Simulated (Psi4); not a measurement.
**GeNH4Cl (SMILES [NH2][GeH2][Cl]): M06-2X/cc-pVDZ**

What is the vertical ionisation energy of GeNH4Cl at M06-2X/cc-pVDZ? 

Program for the calculation: Psi4 1.11.

1 further run of the same task is left out (set aside as unsound or not needed).

## (1) The structure to begin with

GeNH4Cl has 7 atoms, charge 0, and is taken as a singlet. As SMILES, `[NH2][GeH2][Cl]`. Geometry: relaxed at PBE0-D4/def2-TZVP. This is one conformer, not always the lowest.

Bond lengths: N1–Ge2 1.818 Å, Ge2–Cl3 2.176 Å, N1–H4 1.010 Å, N1–H5 1.010 Å, Ge2–H6 1.530 Å, Ge2–H7 1.530 Å. Angles: N1–Ge2–Cl3 112.8°, N1–Ge2–H6 108.7°, N1–Ge2–H7 108.7°, Cl3–Ge2–H6 105.8°, Cl3–Ge2–H7 105.8°, Ge2–N1–H4 115.0°, Ge2–N1–H5 115.0°, H6–Ge2–H7 115.1°, H4–N1–H5 109.1°.

## (2) Energy and forces at M06-2X/cc-pVDZ

calc.inp

```
memory 1600 mb

molecule system {
  0 1
  N
  Ge 1 1.817825
  Cl 2 2.17566 1 112.79902
  H 1 1.01041 2 114.97642 3 63.95289
  H 1 1.010337 4 109.06445 2 130.83004
  H 2 1.529861 1 108.67206 5 179.00947
  H 2 1.529784 6 115.10104 1 122.11281
  units angstrom
  symmetry c1
  no_reorient
  no_com
}

set basis cc-pVDZ
set reference rks
set puream true
set e_convergence 1e-09
set d_convergence 1e-08
set scf_type pk
set dft_radial_points 99
set dft_spherical_points 590

energy_value, wavefunction = gradient('m06-2x', return_wfn=True)
oeprop(wavefunction, 'LOWDIN_CHARGES', 'WIBERG_LOWDIN_INDICES', 'MAYER_INDICES')
```

Command:

```console
$ psi4 -n 1 calc.inp calc.out
```

calc.out:

```text
Psi4 1.11 release

gradient() will perform analytic gradient computation.

   => Loading Basis Set <=

    Name: CC-PVDZ
    Role: ORBITAL
    Keyword: BASIS

         ---------------------------------------------------------
                                   SCF
                              RKS Reference
                        1 Threads,   1525 MiB Core
         ---------------------------------------------------------

  ==> Geometry <==

    Molecular point group: c1
    Full point group: C1

    Geometry (in Angstrom), charge = 0, multiplicity = 1:

       Center              X                  Y                   Z               Mass
    ------------   -----------------  -----------------  -----------------  -----------------
         N            0.000001144272     0.548508070156    -1.821679986147    14.003074004430
         GE           0.000001144272     0.548508070156    -0.003854986147    73.921177761000
         CL           0.000001144272    -1.457167134546     0.839212869273    34.968852682000
         H           -0.822890190443     0.146319259607    -2.248320795283     1.007825032230
         H            0.822891022474     0.146469712152    -2.248292527707     1.007825032230
         H           -1.291033655974     1.207152818668     0.485931619562     1.007825032230
         H            1.290893292626     1.207176129811     0.486035751840     1.007825032230

  Running in c1 symmetry.

  Rotational constants: A =      0.42143  B =      0.10883  C =      0.09090 [cm^-1]
  Rotational constants: A =  12634.18843  B =   3262.72443  C =   2725.18798 [MHz]
  Nuclear repulsion =  274.823488918745738

  Charge       = 0
  Multiplicity = 1
  Electrons    = 60
  Nalpha       = 30
  Nbeta        = 30

  ==> Algorithm <==

  SCF Algorithm Type is PK.
  DIIS enabled.
  MOM disabled.
  Fractional occupation disabled.
  Guess Type is SAD.
  Energy threshold   = 1.00e-09
  Density threshold  = 1.00e-08
  Integral threshold = 1.00e-12

  ==> Primary Basis <==

  Basis Set: CC-PVDZ
    Blend: CC-PVDZ
    Number of shells: 37
    Number of basis functions: 79
    Number of Cartesian functions: 83
    Spherical Harmonics?: true
    Max angular momentum: 2

  ==> DFT Potential <==

   => LibXC <=

    Version 7.1.2

   => Composite Functional: M06-2X <=

    Deriv               =              1
    GGA                 =           TRUE
    Meta                =           TRUE

    Exchange Hybrid     =           TRUE
    MP2 Hybrid          =          FALSE

   => Exchange Functionals <=

    1.0000   XC_HYB_MGGA_X_M06_2X

   => Exact (HF) Exchange <=

    0.5400               HF

   => Correlation Functionals <=

    1.0000   XC_MGGA_C_M06_2X

   => LibXC Density Thresholds  <==

    XC_MGGA_C_M06_2X:  1.00E-12
    XC_HYB_MGGA_X_M06_2X:  1.00E-15

   => Molecular Quadrature <=

    Radial Scheme          =       TREUTLER
    Pruning Scheme         =           NONE
    Nuclear Scheme         =       TREUTLER

    Blocking Scheme        =         OCTREE
    BS radius alpha        =              1
    Pruning alpha          =              1
    Radial Points          =             99
    Spherical Points       =            590
    Total Points           =         386699
    Total Blocks           =           2834
    Max Points             =            256
    Max Functions          =             79
    Weights Tolerance      =       1.00E-15

  ==> Integral Setup <==

  Using in-core PK algorithm.
   Calculation information:
      Number of atoms:                   7
      Number of AO shells:              37
      Number of primitives:            182
      Number of atomic orbitals:        83
      Number of basis functions:        79

      Integral cutoff                 1.00e-12
      Number of threads:                 1

  Performing in-core PK
  Using 9988760 doubles for integral storage.
  We computed 244320 shell quartets total.
  Whereas there are 247456 unique shell quartets.

  ==> DiskJK: Disk-Based J/K Matrices <==

    J tasked:                  Yes
    K tasked:                  Yes
    wK tasked:                  No
    Memory [MiB]:              297
    Schwarz Cutoff:          1E-12

  Cached 33.3% of DFT collocation blocks in 0.658 [GiB].

  Minimum eigenvalue in the overlap matrix is 1.3968224558E-02.
  Reciprocal condition number of the overlap matrix is 3.1402076618E-03.
    Using symmetric orthogonalization.

  ==> Pre-Iterations <==

  SCF Guess: Superposition of Atomic Densities via on-the-fly atomic UHF (no occupation information).

   -------------------------
    Irrep   Nso     Nmo
   -------------------------
     A         79      79
   -------------------------
    Total      79      79
   -------------------------

  ==> Iterations <==

                        Total Energy        Delta E     RMS |[F,P]|

   @RKS iter SAD: -2590.41315217314423   -2.59041e+03   0.00000e+00
   @RKS iter   1: -2593.70840359633348   -3.29525e+00   1.44760e-02 DIIS/ADIIS
   @RKS iter   2: -2594.09504526518685   -3.86642e-01   1.00093e-02 DIIS/ADIIS
   @RKS iter   3: -2594.33570423885385   -2.40659e-01   1.98941e-03 DIIS/ADIIS
   @RKS iter   4: -2594.34572289160769   -1.00187e-02   6.51304e-04 DIIS/ADIIS
   @RKS iter   5: -2594.34689775698916   -1.17487e-03   1.27082e-04 DIIS/ADIIS
   @RKS iter   6: -2594.34695138701454   -5.36300e-05   2.38310e-05 DIIS
   @RKS iter   7: -2594.34695401726867   -2.63025e-06   5.90541e-06 DIIS
   @RKS iter   8: -2594.34695417670173   -1.59433e-07   1.30297e-06 DIIS
   @RKS iter   9: -2594.34695418891033   -1.22086e-08   2.56153e-07 DIIS
   @RKS iter  10: -2594.34695418931460   -4.04270e-10   5.24762e-08 DIIS
   @RKS iter  11: -2594.34695418933961   -2.50111e-11   6.34621e-09 DIIS
  Energy and wave function converged.

  ==> Post-Iterations <==

   Electrons on quadrature grid:
      Ntotal   =   59.9999993254 ; deviation = -6.746e-07

    Orbital Energies [Eh]
    ---------------------

    Doubly Occupied:

       1A   -401.090968     2A   -102.632627     3A    -50.605403
       4A    -45.131508     5A    -45.130547     6A    -45.130522
       7A    -14.754293     8A     -9.779314     9A     -7.499104
      10A     -7.494722    11A     -7.494597    12A     -6.561709
      13A     -4.725299    14A     -4.721969    15A     -4.721254
      16A     -1.457669    17A     -1.456553    18A     -1.453817
      19A     -1.450978    20A     -1.450731    21A     -0.957407
      22A     -0.893397    23A     -0.621218    24A     -0.562498
      25A     -0.465470    26A     -0.429747    27A     -0.429342
      28A     -0.371954    29A     -0.359093    30A     -0.335251

    Virtual:

      31A      0.059569    32A      0.063409    33A      0.097164
      34A      0.123899    35A      0.144644    36A      0.158904
      37A      0.299302    38A      0.307900    39A      0.327142
      40A      0.377996    41A      0.379527    42A      0.435274
      43A      0.482213    44A      0.506796    45A      0.545625
      46A      0.625367    47A      0.661025    48A      0.667298
      49A      0.706216    50A      0.746765    51A      0.786419
      52A      0.794426    53A      0.843707    54A      0.869107
      55A      0.880223    56A      0.888139    57A      0.898291
      58A      0.934073    59A      0.966454    60A      1.000091
      61A      1.200868    62A      1.208738    63A      1.356643
      64A      1.419396    65A      1.452676    66A      1.526395
      67A      1.551270    68A      1.611858    69A      1.686917
      70A      1.794381    71A      1.823117    72A      1.932168
      73A      2.020237    74A      2.059730    75A      2.308635
      76A      2.317767    77A      2.453603    78A      2.769599
      79A      2.962939

    Final Occupation by Irrep:
              A
    DOCC [    30 ]
    NA   [    30 ]
    NB   [    30 ]

  @RKS Final Energy: -2594.34695418933961

   => Energetics <=

    Nuclear Repulsion Energy =            274.8234889187457384
    One-Electron Energy =               -4154.5097211070215053
    Two-Electron Energy =                1340.0458940895184696
    DFT Exchange-Correlation Energy =     -54.7066160905819601
    Empirical Dispersion Energy =           0.0000000000000000
    VV10 Nonlocal Energy =                  0.0000000000000000
    Total Energy =                      -2594.3469541893396126

Computation Completed

Properties will be evaluated at   0.000000,   0.000000,   0.000000 [a0]

Properties computed using the SCF density matrix

 Multipole Moments:

 ------------------------------------------------------------------------------------
     Multipole            Electronic (a.u.)      Nuclear  (a.u.)        Total (a.u.)
 ------------------------------------------------------------------------------------

 L = 1.  Multiply by 2.5417464519 to convert [e a0] to [Debye]
 Dipole X            :          0.0002375           -0.0001426            0.0000949
 Dipole Y            :          1.7011112           -1.2716130            0.4294982
 Dipole Z            :          3.4187580           -4.0310629           -0.6123049
 Magnitude           :                                                    0.7479211

 ------------------------------------------------------------------------------------

	total time  =         30 seconds =       0.50 minutes

         ------------------------------------------------------------
                                   SCF GRAD
         ------------------------------------------------------------

  ==> Geometry <==

    Molecular point group: c1
    Full point group: C1

    Geometry (in Angstrom), charge = 0, multiplicity = 1:

       Center              X                  Y                   Z               Mass
    ------------   -----------------  -----------------  -----------------  -----------------
         N            0.000001144272     0.548508070156    -1.821679986147    14.003074004430
         GE           0.000001144272     0.548508070156    -0.003854986147    73.921177761000
         CL           0.000001144272    -1.457167134546     0.839212869273    34.968852682000
         H           -0.822890190443     0.146319259607    -2.248320795283     1.007825032230
         H            0.822891022474     0.146469712152    -2.248292527707     1.007825032230
         H           -1.291033655974     1.207152818668     0.485931619562     1.007825032230
         H            1.290893292626     1.207176129811     0.486035751840     1.007825032230

  Nuclear repulsion =  274.823488918745738

  ==> Basis Set <==

  Basis Set: CC-PVDZ
    Blend: CC-PVDZ
    Number of shells: 37
    Number of basis functions: 79
    Number of Cartesian functions: 83
    Spherical Harmonics?: true
    Max angular momentum: 2

  ==> DirectJKGrad: Integral-Direct SCF Gradients <==

    Gradient:                    1
    J tasked:                  Yes
    K tasked:                  Yes
    wK tasked:                  No
    Integrals threads:           1
    Schwarz Cutoff:          1E-12

  ==> DFT Potential <==

   => LibXC <=

    Version 7.1.2

   => Composite Functional: M06-2X <=

    Deriv               =              1
    GGA                 =           TRUE
    Meta                =           TRUE

    Exchange Hybrid     =           TRUE
    MP2 Hybrid          =          FALSE

   => Exchange Functionals <=

    1.0000   XC_HYB_MGGA_X_M06_2X

   => Exact (HF) Exchange <=

    0.5400               HF

   => Correlation Functionals <=

    1.0000   XC_MGGA_C_M06_2X

   => LibXC Density Thresholds  <==

    XC_MGGA_C_M06_2X:  1.00E-12
    XC_HYB_MGGA_X_M06_2X:  1.00E-15

   => Molecular Quadrature <=

    Radial Scheme          =       TREUTLER
    Pruning Scheme         =           NONE
    Nuclear Scheme         =       TREUTLER

    Blocking Scheme        =         OCTREE
    BS radius alpha        =              1
    Pruning alpha          =              1
    Radial Points          =             99
    Spherical Points       =            590
    Total Points           =         386699
    Total Blocks           =           2834
    Max Points             =            256
    Max Functions          =             79
    Weights Tolerance      =       1.00E-15

  -Total Gradient:
     Atom            X                  Y                   Z
    ------   -----------------  -----------------  -----------------
       1        0.000050598686    -0.006547341262    -0.002457280117
       2        0.000027755391    -0.004566222724    -0.000263601445
       3       -0.000000437564     0.006608661941    -0.002854558614
       4        0.005261658104     0.003374251447     0.003769448837
       5       -0.005316123996     0.003400656248     0.003799812579
       6        0.001975578705    -0.001164996011    -0.001009810246
       7       -0.001999039636    -0.001176921963    -0.001015296785

	total time  =         32 seconds =       0.53 minutes

Properties will be evaluated at   0.000000,   0.000000,   0.000000 [a0]
OEProp: No title given, name of density matrix used for the following properties is 'SCF density'
  Lowdin Charges: (a.u.)
   Center  Symbol    Alpha    Beta     Spin     Total
       1     N     3.58751  3.58751  0.00000 -0.17502
       2    GE    15.82556 15.82556  0.00000  0.34888
       3    CL     8.56968  8.56968  0.00000 -0.13936
       4     H     0.47294  0.47294  0.00000  0.05411
       5     H     0.47297  0.47297  0.00000  0.05407
       6     H     0.53567  0.53567  0.00000 -0.07134
       7     H     0.53567  0.53567  0.00000 -0.07134

  Total alpha = 30.00000, Total beta = 30.00000, Total charge = -0.00000

  Mayer Bond Indices:

  Irrep: 1 Size: 7 x 7

                 1                   2                   3                   4                   5

    1     0.00000000000000     1.15625761049043     0.02475679355360     0.96906709852765     0.96908267358273
    2     1.15625761049043     0.00000000000000     0.97512837306972     0.01804264259028     0.01803981933156
    3     0.02475679355360     0.97512837306972     0.00000000000000     0.00105512855321     0.00105500710035
    4     0.96906709852765     0.01804264259028     0.00105512855321     0.00000000000000     0.00699103006962
    5     0.96908267358273     0.01803981933156     0.00105500710035     0.00699103006962     0.00000000000000
    6     0.00456153287389     0.94011741135276     0.01094451339775    -0.00094511824662     0.00687589234069
    7     0.00456206570759     0.94011875606746     0.01094119297836     0.00687575388324    -0.00094526107196

                 6                   7

    1     0.00456153287389     0.00456206570759
    2     0.94011741135276     0.94011875606746
    3     0.01094451339775     0.01094119297836
    4    -0.00094511824662     0.00687575388324
    5     0.00687589234069    -0.00094526107196
    6     0.00000000000000     0.00969900580576
    7     0.00969900580576     0.00000000000000

  Atomic Valences:

 #  #
 Irrep: 1
      1:    3.128287774735884
      2:    4.047704612902205
      3:    1.023881008652997
      4:    1.001086535377382
      5:    1.001099161352977
      6:    0.971253237524224
      7:    0.971251513370448

  Wiberg Bond Indices using Orthogonal Lowdin Orbitals:

  Irrep: 1 Size: 7 x 7

                 1                   2                   3                   4                   5

    1     0.00000000000000     1.29458086004703     0.04717039219134     1.05599398749076     1.05604977954604
    2     1.29458086004703     0.00000000000000     1.28646921135459     0.07024798421854     0.07025396963238
    3     0.04717039219134     1.28646921135459     0.00000000000000     0.00379976363822     0.00380013951642
    4     1.05599398749076     0.07024798421854     0.00379976363822     0.00000000000000     0.05202893084993
    5     1.05604977954604     0.07025396963238     0.00380013951642     0.05202893084993     0.00000000000000
    6     0.01594649179515     0.98804366985900     0.02507882925192     0.00208312192424     0.00713360381691
    7     0.01594554375812     0.98806209068740     0.02507744613221     0.00713365911793     0.00208329155438

                 6                   7

    1     0.01594649179515     0.01594554375812
    2     0.98804366985900     0.98806209068740
    3     0.02507882925192     0.02507744613221
    4     0.00208312192424     0.00713365911793
    5     0.00713360381691     0.00208329155438
    6     0.00000000000000     0.01451026122498
    7     0.01451026122498     0.00000000000000

  Atomic Valences:

 #  #
 Irrep: 1
      1:    3.485687054828435
      2:    4.697657785798935
      3:    1.391395782084698
      4:    1.191287447239615
      5:    1.191349714916055
      6:    1.052795977872186
      7:    1.052812292475010

    Psi4 run time: 0:01:02.34
```

Run time: 64 s. Hardware: 1 thread of Intel Xeon 6975P-C (Granite Rapids), shared host; peak memory 1.2 GiB.

(Part 1 of 2 ends here.)
